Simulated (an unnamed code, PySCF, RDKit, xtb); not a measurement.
# C4H8O3: ranking a sample of isomers, part 2 of 2

Which of a sample of isomers of C4H8O3 is the most stable in the gas at 298.15 K, and what are its properties? The sample is small against all isomers, and the most stable one of this formula need not be in it.

xtb, the unnamed code and PySCF; isolated molecules. Earlier steps stand in the parts before.

## (10) c120a at MP2/def2-TZVPP

The input, input.yaml:

```yaml
crystal:
  periodic: [false, false, false]
  atoms:
    - symbol: C
      position_ang: [-0.447063, -2.221949, -2.055152]
    - symbol: C
      position_ang: [0.052467, -0.950954, -1.433333]
    - symbol: C
      position_ang: [-0.546732, 0.808148, 0.076541]
    - symbol: C
      position_ang: [0.688654, 0.871149, 0.969198]
    - symbol: O
      position_ang: [1.094211, -0.399224, -1.728451]
    - symbol: O
      position_ang: [-0.806555, -0.486595, -0.518318]
    - symbol: O
      position_ang: [1.862670, 1.247820, 0.315389]
    - symbol: H
      position_ang: [0.348634, -2.679867, -2.653651]
    - symbol: H
      position_ang: [-0.800390, -2.914297, -1.277887]
    - symbol: H
      position_ang: [-1.309061, -1.993700, -2.701644]
    - symbol: H
      position_ang: [-1.458318, 0.998674, 0.659790]
    - symbol: H
      position_ang: [-0.461022, 1.563716, -0.723421]
    - symbol: H
      position_ang: [0.492860, 1.630821, 1.746604]
    - symbol: H
      position_ang: [0.769937, -0.104664, 1.501562]
    - symbol: H
      position_ang: [1.899706, 0.712602, -0.498828]
basis:
  gaussian:
    orbitals: def2-TZVPP
correlation:
  method: mp2
  frozen_orbitals: {H: 0, C: 1, O: 1}
```

Launch:

```
$ dft run input.yaml --threads 4 --pin off --max-ram 7830MiB --events-out events.jsonl --progress --plain --runs-dir runs
```

The log of the run (excerpt; [...] marks lines left out):

```text
Warning: RAYON_NUM_THREADS=4 ignored (pool sized by the plan → 4); use --threads N
Functional definition: HF
  name "HF"
[...]
2006 factors; integrals over basis functions are off by at most 9.8e-4 eV
[...]
mean field -10364.37507535 eV, -380.8837587934 hartree, gradient 2.5e-6 eV, S^2 0.000000; 0 other end points of the search recorded, 0 dependent functions left out
7 core orbitals not correlated: weight in the atoms' cores, before any rotation towards them, 1.000 or more for the frozen orbitals, at most 0.000 for the correlated occupied ones
reference -10364.37507535 eV, -380.8837587934 hartree; 21, 21 occupied and 301, 301 virtual orbitals, 2006 factors
second order -37.45730624 eV of doubles, -0.00000000 eV of singles
Total energy: -10401.83238159 eV, -382.2602894082 hartree
```

Wall time 7.2 s (4 threads of Arm Neoverse V2, shared host); peak memory 1.1 GiB.

## (11) c691b at CCSD(T)/def2-SVP

The input, input.yaml:

```yaml
crystal:
  periodic: [false, false, false]
  atoms:
    - {symbol: C, position_ang: [1.007934, 0.119543, -0.381051]}
    - {symbol: C, position_ang: [-0.188158, 0.141100, -1.303066]}
    - {symbol: C, position_ang: [-1.496911, -1.291918, -2.632494]}
    - {symbol: C, position_ang: [-2.861300, -1.296480, -1.957939]}
    - {symbol: O, position_ang: [-0.396493, -1.173861, -1.789961]}
    - {symbol: O, position_ang: [-3.902434, -1.230372, -2.564587]}
    - {symbol: O, position_ang: [-2.786586, -1.417136, -0.620291]}
    - {symbol: H, position_ang: [1.213818, 1.127321, 0.009789]}
    - {symbol: H, position_ang: [0.821408, -0.555676, 0.467483]}
    - {symbol: H, position_ang: [1.900088, -0.239168, -0.916451]}
    - {symbol: H, position_ang: [-0.019280, 0.831648, -2.156956]}
    - {symbol: H, position_ang: [-1.087684, 0.499407, -0.763313]}
    - {symbol: H, position_ang: [-1.532050, -0.505735, -3.415042]}
    - {symbol: H, position_ang: [-1.415566, -2.258332, -3.160180]}
    - {symbol: H, position_ang: [-3.707532, -1.424919, -0.303268]}
basis:
  gaussian: {orbitals: def2-SVP}
correlation: {method: ccsd_t, frozen_orbitals: {H: 0, C: 1, O: 1}}
```

Launch:

```
$ dft run input.yaml --threads 4 --pin off --max-ram 7830MiB --events-out events.jsonl --progress --plain --runs-dir runs
```

The log of the run (excerpt; [...] marks lines left out):

```text
Warning: RAYON_NUM_THREADS=4 ignored (pool sized by the plan → 4); use --threads N
Functional definition: HF
  name "HF"
[...]
1390 factors; integrals over basis functions are off by at most 1.5e-3 eV
[...]
mean field -10352.10125526 eV, -380.4327042246 hartree, gradient 7.3e-7 eV, S^2 0.000000; 0 other end points of the search recorded, 0 dependent functions left out
7 core orbitals not correlated: weight in the atoms' cores, before any rotation towards them, 1.000 or more for the frozen orbitals, at most 0.000 for the correlated occupied ones
reference -10352.10125526 eV, -380.4327042246 hartree; 21, 21 occupied and 110, 110 virtual orbitals, 1390 factors
second order -29.91301489 eV of doubles, -0.00000000 eV of singles
cycle   1  -30.39530957 eV  change   -4.8e-1 eV  update   1.3e-1
[...]
cycle   9  -31.36913712 eV  change   -2.9e-5 eV  update   2.3e-5
perturbative correction -0.92791770 eV, -0.0341003465 hartree
Total energy: -10384.39831008 eV, -381.6195990975 hartree
```

It took 28 s on 4 threads of Arm Neoverse V2, shared host; peak memory 1.2 GiB.

## (12) Free energies and the winner

Energies in kcal/mol from c120a; G adds the thermal terms to the CCSD(T)/def2-SVP + MP2/def2-TZVPP - MP2/def2-SVP energy. The columns left of the relaxed level are at the tight-binding geometries.

```
label          SMILES     spin  GFN2-xTB  HF/STO-3G  r2SCAN-D4/def2-SVP  r2SCAN-D4/def2-SVP, relaxed  HF/def2-SVP  MP2/def2-SVP  CCSD(T)/def2-SVP + MP2/def2-TZVPP - MP2/def2-SVP    G  share at equilibrium     T1
c120a      CC(=O)OCCO  singlet       0.0        0.0                 0.0                          0.0          0.0           0.0                                               0.0  0.0                99.7 %  0.014
c691b      CCOCC(=O)O  singlet       5.8        3.1                 3.4                          3.5          2.2           2.6                                               3.5  3.5                 0.3 %  0.013
c795a  C[C@H](CO)OC=O  singlet       6.3        8.2                 6.5                          6.5          6.0           4.0                                               4.3  4.6               < 0.1 %  0.014
c323a      COCOC(C)=O  singlet       1.6       -3.4                 6.5                          7.0          4.0           7.5                                               7.3  6.5               < 0.1 %  0.014
c262a  CO[C@H](C)OC=O  singlet       5.0        1.0                 7.7                          7.8          7.0           7.3                                               8.1  7.8               < 0.1 %  0.014
```

Lowest found: c120a, `CC(=O)OCCO`, a singlet. Bond lengths: C1–C2 1.501 Å, C3–C4 1.525 Å, C2–O5 1.215 Å, C2–O6 1.338 Å, C3–O6 1.448 Å, C4–O7 1.396 Å, C1–H8 1.096 Å, C1–H9 1.099 Å, C1–H10 1.101 Å, C3–H11 1.099 Å, C3–H12 1.104 Å, C4–H13 1.104 Å, C4–H14 1.115 Å, O7–H15 0.975 Å. Some angles: C1–C2–O5 124.7°, C1–C2–O6 111.3°, O5–C2–O6 124.0°, C3–C4–O7 114.7°, C4–C3–O6 115.0°, C2–O6–C3 118.4°, C2–C1–H8 109.8°, C2–C1–H9 110.3°, C2–C1–H10 109.2°, C3–C4–H13 107.3°.

```xyz
15

C    -0.4471   -2.2219   -2.0552
C     0.0525   -0.9510   -1.4333
C    -0.5467    0.8081    0.0765
C     0.6887    0.8711    0.9692
O     1.0942   -0.3992   -1.7285
O    -0.8066   -0.4866   -0.5183
O     1.8627    1.2478    0.3154
H     0.3486   -2.6799   -2.6537
H    -0.8004   -2.9143   -1.2779
H    -1.3091   -1.9937   -2.7016
H    -1.4583    0.9987    0.6598
H    -0.4610    1.5637   -0.7234
H     0.4929    1.6308    1.7466
H     0.7699   -0.1047    1.5016
H     1.8997    0.7126   -0.4988
```

## (13) Density, orbitals and dipole (PBE0/def2-SVPD)

The input, input.yaml:

```yaml
crystal:
  periodic: [false, false, false]
  atoms:
    - {symbol: C, position_ang: [-0.447063, -2.221949, -2.055152]}
    - {symbol: C, position_ang: [0.052467, -0.950954, -1.433333]}
    - {symbol: C, position_ang: [-0.546732, 0.808148, 0.076541]}
    - {symbol: C, position_ang: [0.688654, 0.871149, 0.969198]}
    - {symbol: O, position_ang: [1.094211, -0.399224, -1.728451]}
    - {symbol: O, position_ang: [-0.806555, -0.486595, -0.518318]}
    - {symbol: O, position_ang: [1.862670, 1.247820, 0.315389]}
    - {symbol: H, position_ang: [0.348634, -2.679867, -2.653651]}
    - {symbol: H, position_ang: [-0.800390, -2.914297, -1.277887]}
    - {symbol: H, position_ang: [-1.309061, -1.993700, -2.701644]}
    - {symbol: H, position_ang: [-1.458318, 0.998674, 0.659790]}
    - {symbol: H, position_ang: [-0.461022, 1.563716, -0.723421]}
    - {symbol: H, position_ang: [0.492860, 1.630821, 1.746604]}
    - {symbol: H, position_ang: [0.769937, -0.104664, 1.501562]}
    - {symbol: H, position_ang: [1.899706, 0.712602, -0.498828]}
basis:
  gaussian:
    orbitals: def2-SVPD
hamiltonian:
  xc: pbe0
output: {forces: true, orbitals: {seedname: orbitals}}
```

Launch:

```
$ dft run input.yaml --threads 4 --pin off --max-ram 7830MiB --events-out events.jsonl --progress --plain --runs-dir runs
```

The log of the run (excerpt; [...] marks lines left out):

```text
Warning: RAYON_NUM_THREADS=4 ignored (pool sized by the plan → 4); use --threads N
Functional definition: PBE0
  name "PBE0"
[...]
1743 factors; their error is unknown
[...]
mean field -10401.34447801 eV, -382.2423592824 hartree, gradient 3.6e-5 eV, S^2 0.000000; 0 other end points of the search recorded, 0 dependent functions left out
[...]
reference -10401.34451757 eV, -382.2423607362 hartree; 28, 28 occupied and 185, 185 virtual orbitals, 1743 factors
[...]
Atom 10 at    -1.458318     0.998674     0.659790 Å, force     0.095618    -0.010026    -0.032094 eV/Å
Atom 11 at    -0.461022     1.563716    -0.723421 Å, force    -0.040209    -0.102729     0.058824 eV/Å
Atom 12 at     0.492860     1.630821     1.746604 Å, force     0.044802    -0.059662    -0.089107 eV/Å
Atom 13 at     0.769937    -0.104664     1.501562 Å, force     0.104301     0.158762    -0.115243 eV/Å
Atom 14 at     1.899706     0.712602    -0.498828 Å, force     0.087069     0.185605     0.130625 eV/Å
Dipole moment:    -0.666470    -0.364672    -0.026442 e Å
```

Wall time 4.8 s (4 threads of Arm Neoverse V2, shared host); peak memory 0.67 GiB.

## (14) Electronic excitations (TD-PBE0/def2-SVPD)

An in-house driver calls PySCF's response routines at TD-PBE0/def2-SVPD; it has no typed input.

The log of the run:

```text
coarse grid: 12568 points
cycle   1  E = -381.9904456022  dE =  9.358e-01  |g| = 9.675e-01  |ddm| = 5.015e+00
cycle   2  E = -381.6485013135  dE =  3.419e-01  |g| = 1.660e+00  |ddm| = 3.157e+00
cycle   3  E = -382.1581857972  dE = -5.097e-01  |g| = 2.519e-01  |ddm| = 2.333e+00
cycle   4  E = -382.1693978698  dE = -1.121e-02  |g| = 9.199e-02  |ddm| = 3.152e-01
cycle   5  E = -382.1708470495  dE = -1.449e-03  |g| = 2.090e-02  |ddm| = 9.775e-02
cycle   6  E = -382.1709448945  dE = -9.784e-05  |g| = 4.150e-03  |ddm| = 3.222e-02
cycle   7  E = -382.1709487010  dE = -3.807e-06  |g| = 8.058e-04  |ddm| = 6.587e-03
final grid: 121432 points
cycle   8  E = -382.2423575816  dE = -3.034e-05  |g| = 1.326e-02  |ddm| = 1.178e-01
cycle   9  E = -382.2423121609  dE =  4.542e-05  |g| = 2.051e-02  |ddm| = 3.834e-02
cycle  10  E = -382.2423911214  dE = -7.896e-05  |g| = 1.822e-03  |ddm| = 2.292e-02
cycle  11  E = -382.2423917439  dE = -6.225e-07  |g| = 4.502e-04  |ddm| = 2.417e-03
cycle  12  E = -382.2423917770  dE = -3.310e-08  |g| = 1.742e-04  |ddm| = 5.733e-04
cycle  13  E = -382.2423917833  dE = -6.310e-09  |g| = 2.705e-05  |ddm| = 2.430e-04
cycle  14  E = -382.2423917834  dE = -1.313e-10  |g| = 1.311e-05  |ddm| = 5.813e-05
converged SCF energy = -382.2423917834

Static polarisability (au): isotropic 61.902, principal 51.073 61.812 72.822

Singlet excitations
state   eV       nm        f      main configurations
  1   5.8491    212.0   0.00217   H-1->L 0.64, H->L 0.25, H-2->L 0.09
  2   6.3552    195.1   0.00662   H->L 0.75, H-1->L 0.22
  3   7.2217    171.7   0.01342   H->L+1 0.88
  4   7.4902    165.5   0.04677   H-2->L 0.81, H-1->L 0.12
  5   7.7710    159.5   0.01525   H->L+2 0.54, H-1->L+1 0.33
  6   7.9022    156.9   0.00406   H-1->L+1 0.59, H->L+2 0.31
  7   8.0361    154.3   0.01700   H->L+3 0.76, H->L+4 0.14
  8   8.2324    150.6   0.03031   H-3->L 0.73, H-4->L 0.12

Triplet excitations (Tamm-Dancoff, eV): 5.3665 5.9852 6.2902
```

The roots found:

```
excited state  energy (eV)  strength
            1        5.849    0.0022
            2        6.355    0.0066
            3        7.222    0.0134
            4        7.490    0.0468
            5        7.771    0.0152
            6        7.902    0.0041
            7        8.036    0.0170
            8        8.232    0.0303
```

## (15) NMR shieldings (GIAO PBE0/pcSseg-1)

An in-house driver calls PySCF's response routines at GIAO PBE0/pcSseg-1; it has no typed input.

The log of the run:

```text
coarse grid: 12568 points
cycle   1  E = -382.1968568544  dE =  9.983e-01  |g| = 1.015e+00  |ddm| = 3.257e+00
cycle   2  E = -381.8684711896  dE =  3.284e-01  |g| = 1.686e+00  |ddm| = 1.785e+00
cycle   3  E = -382.3694681632  dE = -5.010e-01  |g| = 2.794e-01  |ddm| = 1.271e+00
cycle   4  E = -382.3830297116  dE = -1.356e-02  |g| = 9.268e-02  |ddm| = 2.214e-01
cycle   5  E = -382.3843871108  dE = -1.357e-03  |g| = 2.214e-02  |ddm| = 5.543e-02
cycle   6  E = -382.3844915456  dE = -1.044e-04  |g| = 5.193e-03  |ddm| = 1.675e-02
cycle   7  E = -382.3844967354  dE = -5.190e-06  |g| = 1.530e-03  |ddm| = 4.401e-03
final grid: 121432 points
cycle   8  E = -382.4576748114  dE = -2.172e-05  |g| = 1.477e-02  |ddm| = 2.478e-02
cycle   9  E = -382.4576210758  dE =  5.374e-05  |g| = 2.285e-02  |ddm| = 2.088e-02
cycle  10  E = -382.4577132940  dE = -9.222e-05  |g| = 2.010e-03  |ddm| = 1.284e-02
cycle  11  E = -382.4577140140  dE = -7.200e-07  |g| = 4.481e-04  |ddm| = 1.325e-03
cycle  12  E = -382.4577140444  dE = -3.042e-08  |g| = 1.762e-04  |ddm| = 3.610e-04
cycle  13  E = -382.4577140508  dE = -6.365e-09  |g| = 2.694e-05  |ddm| = 1.383e-04
cycle  14  E = -382.4577140509  dE = -1.169e-10  |g| = 1.313e-05  |ddm| = 2.815e-05
converged SCF energy = -382.4577140509

GIAO shielding tensors (ppm)
atom      isotropic    diamagn.    paramagn.     s11        s22        s33       span
  0 C      161.939     247.878     -85.939    141.423    152.658    191.737     50.314
  1 C        3.074     251.341    -248.267    -93.679     27.753     75.147    168.826
  2 C      108.067     248.094    -140.027     74.146    110.920    139.136     64.989
  3 C      117.679     246.086    -128.407     98.752    110.326    143.960     45.208
  4 O      -98.321     404.839    -503.161   -351.186   -215.845    272.068    623.253
  5 O       96.905     403.318    -306.413    -72.103    166.344    196.474    268.578
  6 O      284.730     391.052    -106.322    249.262    275.062    329.865     80.603
  7 H       29.375      26.488       2.887     25.237     27.998     34.890      9.653
  8 H       29.066      28.350       0.716     25.212     28.277     33.710      8.498
  9 H       28.964      26.576       2.388     25.614     27.432     33.847      8.232
 10 H       27.366      31.042      -3.676     22.193     28.024     31.883      9.690
 11 H       27.041      31.233      -4.192     23.242     26.631     31.250      8.008
 12 H       27.566      29.225      -1.660     22.793     27.358     32.546      9.753
 13 H       27.499      31.168      -3.669     23.619     26.899     31.978      8.359
 14 H       27.089      33.100      -6.011     15.288     24.425     41.555     26.267
```

Isotropic shieldings, averaged over atoms that the bond graph makes equivalent (absolute, not shifts):

```
      atoms  shielding (ppm)
         C1            161.9
         C2              3.1
         C3            108.1
         C4            117.7
         O5            -98.3
         O6             96.9
         O7            284.7
H8, H9, H10            29.14
   H11, H12            27.20
   H13, H14            27.53
        H15            27.09
```

## (16) The cation at the same geometry (PBE0/def2-SVPD)

The input, input.yaml:

```yaml
crystal:
  periodic: [false, false, false]
  atoms:
    - symbol: C
      position_ang: [-0.447063, -2.221949, -2.055152]
    - symbol: C
      position_ang: [0.052467, -0.950954, -1.433333]
    - symbol: C
      position_ang: [-0.546732, 0.808148, 0.076541]
    - symbol: C
      position_ang: [0.688654, 0.871149, 0.969198]
    - symbol: O
      position_ang: [1.094211, -0.399224, -1.728451]
    - symbol: O
      position_ang: [-0.806555, -0.486595, -0.518318]
    - symbol: O
      position_ang: [1.862670, 1.247820, 0.315389]
    - symbol: H
      position_ang: [0.348634, -2.679867, -2.653651]
    - symbol: H
      position_ang: [-0.800390, -2.914297, -1.277887]
    - symbol: H
      position_ang: [-1.309061, -1.993700, -2.701644]
    - symbol: H
      position_ang: [-1.458318, 0.998674, 0.659790]
    - symbol: H
      position_ang: [-0.461022, 1.563716, -0.723421]
    - symbol: H
      position_ang: [0.492860, 1.630821, 1.746604]
    - symbol: H
      position_ang: [0.769937, -0.104664, 1.501562]
    - symbol: H
      position_ang: [1.899706, 0.712602, -0.498828]
basis:
  gaussian:
    orbitals: def2-SVPD
total_charge: 1
magnetization:
  spin_polarized: true
  initial_magnetization: 1
hamiltonian:
  xc: pbe0
```

Launch:

```
$ dft run input.yaml --threads 4 --pin off --max-ram 7830MiB --events-out events.jsonl --progress --plain --runs-dir runs
```

The log of the run (excerpt; [...] marks lines left out):

```text
Warning: RAYON_NUM_THREADS=4 ignored (pool sized by the plan → 4); use --threads N
Functional definition: PBE0
  name "PBE0"
[...]
1743 factors; their error is unknown
[...]
mean field -10391.40643806 eV, -381.8771430506 hartree, gradient 4.7e-5 eV, S^2 0.756007; 4 other end points of the search recorded, 0 dependent functions left out
reference -10391.40647849 eV, -381.8771445361 hartree; 28, 27 occupied and 185, 186 virtual orbitals, 1743 factors
Total energy: -10391.40647849 eV, -381.8771445361 hartree
```

Wall time 9.6 s (4 threads of Arm Neoverse V2, shared host); peak memory 0.82 GiB.

Difference from the parent: 9.94 eV.

## (17) The anion at the same geometry (PBE0/def2-SVPD)

Edit input.yaml of step 16 so:

```diff
@@ -36,3 +36,4 @@
     orbitals: def2-SVPD
-total_charge: 1
+hamiltonian:
+  xc: pbe0
 magnetization:
@@ -40,3 +41,4 @@
   initial_magnetization: 1
-hamiltonian:
-  xc: pbe0
+scf:
+  lower_state_search: off
+total_charge: -1
```

Launch:

```
$ dft run input.yaml --threads 4 --pin off --max-ram 7830MiB --events-out events.jsonl --progress --plain --runs-dir runs
```

The log of the run (excerpt; [...] marks lines left out):

```text
Warning: RAYON_NUM_THREADS=4 ignored (pool sized by the plan → 4); use --threads N
Functional definition: PBE0
  name "PBE0"
[...]
1743 factors; their error is unknown
[...]
mean field -10399.85869103 eV, -382.1877576180 hartree, gradient 2.0e-6 eV, S^2 0.752271; 0 other end points of the search recorded, 0 dependent functions left out
reference -10399.85873172 eV, -382.1877591133 hartree; 29, 28 occupied and 184, 185 virtual orbitals, 1743 factors
Total energy: -10399.85873172 eV, -382.1877591133 hartree
Checks for a lower state left out: stability, starts, cluster_reference, orbital_swaps, neighbouring_geometries, increment
```

Run time: 6.9 s. Hardware: 4 threads of Arm Neoverse V2, shared host; peak memory 0.75 GiB.

Parent less the species with the added electron: -1.49 eV. The extra electron isn't bound at this geometry, so the number measures the basis, not the molecule.

## (18) The triplet at the same geometry (PBE0/def2-SVPD)

The input, input.yaml:

```yaml
crystal:
  periodic: [false, false, false]
  atoms:
    - {symbol: C, position_ang: [-0.447063, -2.221949, -2.055152]}
    - {symbol: C, position_ang: [0.052467, -0.950954, -1.433333]}
    - {symbol: C, position_ang: [-0.546732, 0.808148, 0.076541]}
    - {symbol: C, position_ang: [0.688654, 0.871149, 0.969198]}
    - {symbol: O, position_ang: [1.094211, -0.399224, -1.728451]}
    - {symbol: O, position_ang: [-0.806555, -0.486595, -0.518318]}
    - {symbol: O, position_ang: [1.862670, 1.247820, 0.315389]}
    - {symbol: H, position_ang: [0.348634, -2.679867, -2.653651]}
    - {symbol: H, position_ang: [-0.800390, -2.914297, -1.277887]}
    - {symbol: H, position_ang: [-1.309061, -1.993700, -2.701644]}
    - {symbol: H, position_ang: [-1.458318, 0.998674, 0.659790]}
    - {symbol: H, position_ang: [-0.461022, 1.563716, -0.723421]}
    - {symbol: H, position_ang: [0.492860, 1.630821, 1.746604]}
    - {symbol: H, position_ang: [0.769937, -0.104664, 1.501562]}
    - {symbol: H, position_ang: [1.899706, 0.712602, -0.498828]}
basis:
  gaussian: {orbitals: def2-SVPD}
magnetization: {spin_polarized: true, initial_magnetization: 2}
hamiltonian: {xc: pbe0}
```

Launch:

```
$ dft run input.yaml --threads 4 --pin off --max-ram 7830MiB --events-out events.jsonl --progress --plain --runs-dir runs
```

The log of the run (excerpt; [...] marks lines left out):

```text
Warning: RAYON_NUM_THREADS=4 ignored (pool sized by the plan → 4); use --threads N
Functional definition: PBE0
  name "PBE0"
[...]
1743 factors; their error is unknown
[...]
mean field -10395.99169620 eV, -382.0456481789 hartree, gradient 2.0e-5 eV, S^2 2.007710; 4 other end points of the search recorded, 0 dependent functions left out
reference -10395.99173696 eV, -382.0456496769 hartree; 29, 27 occupied and 184, 186 virtual orbitals, 1743 factors
Total energy: -10395.99173696 eV, -382.0456496769 hartree
```

It took 11 s on 4 threads of Arm Neoverse V2, shared host; peak memory 0.83 GiB.

It lies 5.35 eV above the singlet.

## (19) Results

This closing draws on all 2 parts.

| quantity | value |
| --- | --- |
| lowest structure found | CC(=O)OCCO, singlet |
| next finalist | CCOCC(=O)O, singlet, 3.5 kcal/mol higher in G |
| share at equilibrium, among the finalists | 99.7 % |
| funnel | 43 starts, 41 minima at GFN2-xTB, 18 screening runs, 6 relaxed, 5 ranked |
| dipole moment (PBE0/def2-SVPD) | 3.65 D |
| HOMO energy (PBE0/def2-SVPD) | -7.70 eV |
| LUMO energy (PBE0/def2-SVPD) | -0.34 eV |
| HOMO–LUMO gap (PBE0/def2-SVPD) | 7.37 eV |
| lowest excitation (TD-PBE0/def2-SVPD) | 5.85 eV (f = 0.002) |
| strongest of the states computed, same level | 7.49 eV (f = 0.047) |
| lowest triplet excitation, same level, Tamm-Dancoff | 5.37 eV |
| vertical ionisation energy | 9.94 eV |
| vertical electron affinity | -1.49 eV (unbound: the value depends on the basis) |
| vertical triplet less singlet | +5.35 eV |

In words: The lowest structure found is `CC(=O)OCCO`. Among the finalists first place is clear (3.5 kcal/mol); structures outside the list aren't covered. GFN2-xTB, r2SCAN-D4/def2-SVP, r2SCAN-D4/def2-SVP, relaxed, HF/def2-SVP and MP2/def2-SVP already put its bonding pattern lowest among the structures in one piece; HF/STO-3G favours the singlet COC1OCCO1 (c381a, not a finalist). 24 minima inside the window were never screened. The search is not exhaustive (a finite list of starts, one conformer a finalist), so a lower isomer can't be ruled out. Only 14 drawn patterns were tried, so whole families of isomers are missing, and the result ranks this sample alone.
